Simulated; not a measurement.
# H2 (hydrogen): HSE06/cc-pVTZ

Aim: the electronic atomisation energy of H2 (hydrogen) at HSE06/cc-pVTZ, from 2 runs. 

Program for the calculation: unnamed code.

23 further runs of the same task are left out: 23 set aside as unsound or not needed.

**1. The structure to begin with**

H2 has 2 atoms, charge 0, and is taken as a singlet. As SMILES, `[H][H]`. The shape is that of a PBE0-D4/def2-TZVP optimisation.

Bond lengths: H1–H2 0.746 Å.

**2. A single-point energy at HSE06/cc-pVTZ**

Contents of in.yaml:

```yaml
crystal:
  periodic: [false, false, false]
  atoms:
    - {symbol: H, position_ang: [0.319300, -0.099200, 0.165500]}
    - {symbol: H, position_ang: [-0.319300, 0.099200, -0.165500]}
basis:
  gaussian:
    orbitals: cc-pVTZ
hamiltonian:
  xc: {name: HSE06}
accuracy: high
```

Command:

```sh
$ dft run in.yaml --threads 1 --pin off --max-ram 2610MiB --events-out events.jsonl --progress --plain --runs-dir runs
```

What it wrote:

```text
Warning: RAYON_NUM_THREADS=1 ignored (pool sized by the plan → 1); use --threads N
Functional definition: HSE06
  name "HSE06"
  parameter a = 0.25
  parameter omega = 0.11/bohr
  exchange = pbe_x - a*pbe_x_sr(omega) + a*exact_x_sr(omega)
  correlation = pbe_c
315 factors; integrals over basis functions are off by at most 2.9e-9 eV
36 factors; integrals over basis functions are off by at most 1.8e-9 eV
mean field evaluation 1: about -31.6526 eV, gradient 6.3e0 eV
mean field evaluation 2: about -31.7804 eV, gradient 1.2e0 eV
mean field evaluation 4: about -31.7819 eV, gradient 5.2e-2 eV
mean field evaluation 8: about -31.7819 eV, gradient 2.3e-6 eV
mean field -31.78187159 eV, -1.1679622383 hartree, gradient 1.3e-9 eV, S^2 0.000000; 0 other end points of the search recorded, 0 dependent functions left out
reference -31.78187372 eV, -1.1679623168 hartree; 1, 1 occupied and 27, 27 virtual orbitals, 315 factors
Total energy: -31.78187372 eV, -1.1679623168 hartree
```

It took 0.32 s on 1 thread of Arm Neoverse V1, shared host.

**3. The H atom, same level**

Contents of job.yaml:

```yaml
crystal:
  periodic: [false, false, false]
  atoms:
    - symbol: H
      position_ang: [0.000000, 0.000000, 0.000000]
basis:
  gaussian: {orbitals: cc-pVTZ}
magnetization: {spin_polarized: true, initial_magnetization: 1}
hamiltonian: {xc: {name: HSE06}}
accuracy: high
```

Run the same way, it converges to -0.50075 Eh (log not shown).

**4. Results**

At HSE06/cc-pVTZ:

| quantity | value |
| --- | --- |
| molecule: total energy | -1.16796 Eh |
| H atom: total energy | -0.50075 Eh |
| H atom: ⟨S²⟩ | 0.750 |
| electronic atomisation energy | 4.530 eV |

**Reading.** Taking the molecule apart into free atoms costs 4.53 eV (104 kcal/mol), before zero-point energy and without spin-orbit coupling.
